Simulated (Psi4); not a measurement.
**GeClF (SMILES [F][Ge][Cl]) at PBE/def2-TZVP**

What is the vertical ionisation energy of GeClF at PBE/def2-TZVP? 

Program for the calculation: Psi4 1.11.

**1. The molecule**

GeClF has 3 atoms, charge 0, and is taken as a singlet. As SMILES, `[F][Ge][Cl]`. Geometry: relaxed at PBE0-D4/def2-TZVP.

Bond lengths: F1–Ge2 1.748 Å, Ge2–Cl3 2.180 Å. Angles: F1–Ge2–Cl3 98.3°.

**2. The energy at PBE/def2-TZVP**

The input, input.json:

```json
{
  "schema_name": "qcschema_input",
  "schema_version": 1,
  "molecule": {
    "schema_name": "qcschema_molecule",
    "schema_version": 2,
    "symbols": ["F", "Ge", "Cl"],
    "geometry": [0.20862576, 2.68095445, 0.38966153, -1.44148309, 0.06727425, -0.77535463, 1.21244828, -2.87068296, 0.36093769],
    "molecular_charge": 0,
    "molecular_multiplicity": 1,
    "fix_symmetry": "c1"
  },
  "driver": "energy",
  "model": {
    "method": "pbe",
    "basis": "def2-TZVP"
  },
  "keywords": {
    "puream": true,
    "e_convergence": 1e-09,
    "d_convergence": 1e-08,
    "scf_type": "pk",
    "dft_radial_points": 99,
    "dft_spherical_points": 590
  }
}
```

Command:

```sh
$ psi4 --qcschema input.json -n 1 --memory 2200MB
```

stdout, cut to the lines that bear on the results:

```text
[...]
  Running in c1 symmetry.
[...]
  Nuclear repulsion =  246.377351970160703
[...]
  Multiplicity = 1
[...]
  Nalpha       = 29
  Nbeta        = 29
[...]
    Number of basis functions: 116
[...]
   @RKS iter   1: -2635.06310948032751   -1.79583e+00   2.68941e-02 DIIS/ADIIS
[...]
   @RKS iter  13: -2636.60009637733901   -1.90994e-11   6.43760e-09 DIIS
[...]
    Orbital Energies [Eh]
    ---------------------
    Doubly Occupied:
       1A   -397.116922     2A   -100.656002     3A    -49.219677
       4A    -43.835022     5A    -43.832936     6A    -43.831993
       7A    -24.241137     8A     -9.170912     9A     -6.990072
      10A     -6.987058    11A     -6.985029    12A     -6.023416
      13A     -4.243247    14A     -4.237795    15A     -4.234615
      16A     -1.156994    17A     -1.145901    18A     -1.145831
      19A     -1.143429    20A     -1.139269    21A     -1.047307
      22A     -0.747028    23A     -0.488973    24A     -0.381324
      25A     -0.367091    26A     -0.360458    27A     -0.301959
      28A     -0.291575    29A     -0.266558
[...]
  @RKS Final Energy: -2636.60009637733901
   => Energetics <=
    Nuclear Repulsion Energy =            246.3773519701607029
    One-Electron Energy =               -4160.5046167563068593
    Two-Electron Energy =                1394.6922957092067463
    DFT Exchange-Correlation Energy =    -117.1651273003992912
    Empirical Dispersion Energy =           0.0000000000000000
    VV10 Nonlocal Energy =                  0.0000000000000000
    Total Energy =                      -2636.6000963773390140
[...]
 Multipole Moments:
 ------------------------------------------------------------------------------------
     Multipole            Electronic (a.u.)      Nuclear  (a.u.)        Total (a.u.)
 ------------------------------------------------------------------------------------
 L = 1.  Multiply by 2.5417464519 to convert [e a0] to [Debye]
 Dipole X            :         -4.8687088            4.0496531           -0.8190557
 Dipole Y            :          2.2935211           -2.3583850           -0.0648639
 Dipole Z            :          0.0000000           -0.0000000            0.0000000
 Magnitude           :                                                    0.8216201
[...]
```

The result, in JSON:

```text
{
 "driver": "energy",
 "model": {
  "method": "pbe",
  "basis": "def2-TZVP"
 },
 "success": true,
 "return_result": -2636.600096377339,
 "properties": {
  "calcinfo_nbasis": 116,
  "calcinfo_nmo": 116,
  "calcinfo_nalpha": 29,
  "calcinfo_nbeta": 29,
  "calcinfo_natom": 3,
  "nuclear_repulsion_energy": 246.3773519701607,
  "return_energy": -2636.600096377339,
  "scf_one_electron_energy": -4160.504616756307,
  "scf_two_electron_energy": 1394.6922957092067,
  "scf_xc_energy": -117.16512730039929,
  "scf_dipole_moment": [-0.8190557064768402, -0.06486386880694983, 1.3678925401475724e-14],
  "scf_total_energy": -2636.600096377339,
  "scf_iterations": 13
 }
}
```

Wall time 16 s (1 thread of Intel Xeon Platinum 8259CL at 2.50GHz (Skylake/Cascade Lake), shared host); peak memory 0.72 GiB.

**3. The doublet cation: energy and gradient at UPBE/def2-TZVP**

The input, job.dat:

```
memory 2200 mb

molecule mol {
  1 2
  F
  Ge 1 1.748003
  Cl 2 2.179677 1 98.34974
  symmetry c1
}

set basis def2-TZVP
set reference uks
set puream true
set e_convergence 1e-09
set d_convergence 1e-08
set scf_type pk
set dft_radial_points 99
set dft_spherical_points 590
set maxiter 100

energy_value, wavefunction = gradient('pbe', return_wfn=True)
oeprop(wavefunction, 'MULLIKEN_CHARGES', 'QUADRUPOLE', 'WIBERG_LOWDIN_INDICES')
```

Command:

```sh
$ psi4 -i job.dat -o job.out -n 1
```

job.out, cut to the lines that bear on the results:

```text
[...]
  Running in c1 symmetry.
[...]
  Nuclear repulsion =  246.377398601329787
[...]
  Multiplicity = 2
[...]
  Nalpha       = 29
  Nbeta        = 28
[...]
    Number of basis functions: 116
[...]
   @UKS iter   1: -2634.55104042946959   -1.28376e+00   2.70579e-02 ADIIS/DIIS
[...]
   @UKS iter  17: -2636.20956282554835   -4.54747e-13   9.85250e-09 DIIS
[...]
   @S^2 Observed:                7.533502373E-01
[...]
  @UKS Final Energy: -2636.20956282554835
   => Energetics <=
    Nuclear Repulsion Energy =            246.3773986013297872
    One-Electron Energy =               -4143.9656188600938549
    Two-Electron Energy =                1378.2094138672887311
    DFT Exchange-Correlation Energy =    -116.8307564340730380
    Empirical Dispersion Energy =           0.0000000000000000
    VV10 Nonlocal Energy =                  0.0000000000000000
    Total Energy =                      -2636.2095628255483462
  UHF NO Occupations:
  HONO-2 :   27  A 1.9998113
  HONO-1 :   28  A 1.9988520
[...]
  -Total Gradient:
     Atom            X                  Y                   Z
    ------   -----------------  -----------------  -----------------
       1        0.011974243628     0.014696775927    -0.000000000000
       2       -0.024115236735    -0.022669270786    -0.000000000002
       3        0.012070892870     0.007997188026     0.000000000000
[...]
 Multipole Moments:
 ------------------------------------------------------------------------------------
     Multipole            Electronic (a.u.)      Nuclear  (a.u.)        Total (a.u.)
 ------------------------------------------------------------------------------------
 L = 1.  Multiply by 2.5417464519 to convert [e a0] to [Debye]
 Dipole X            :         -5.1114131            4.6496097           -0.4618035
 Dipole Y            :         -1.4415038            0.5854862           -0.8560176
 Dipole Z            :         -0.0000000            0.0000000           -0.0000000
 Magnitude           :                                                    0.9726400
 L = 2.  Multiply by 1.3450342976 to convert [e a0^2] to [Debye ang]
 Quadrupole XX       :       -216.6295916          199.9590262          -16.6705653
 Quadrupole XY       :         65.2406939          -64.7579013            0.4827926
[...]
```

Run time: 44 s. Hardware: 1 thread of Intel Xeon Platinum 8259CL at 2.50GHz (Skylake/Cascade Lake), shared host; peak memory 0.73 GiB.

**4. Results**

At PBE/def2-TZVP:

```
                                          quantity           value
                       singlet GeClF: total energy  -2636.60010 Eh
                      singlet GeClF: dipole moment          2.09 D
                        singlet GeClF: HOMO energy        -7.25 eV
                        singlet GeClF: LUMO energy        -3.59 eV
                      singlet GeClF: HOMO–LUMO gap         3.67 eV
                      doublet cation: total energy  -2636.20956 Eh
doublet cation: HOMO energy (highest over α and β)       -14.75 eV
 doublet cation: LUMO energy (lowest over α and β)       -14.01 eV
                              doublet cation: ⟨S²⟩           0.753
          doublet cation: largest force on an atom      1.702 eV/Å
vertical ionisation energy (to the doublet cation)       10.627 eV
```

The vertical ionisation energy comes to 10.63 eV (245 kcal/mol). The negative HOMO energy of the first species, 7.25 eV, lies 3.37 eV below that difference.
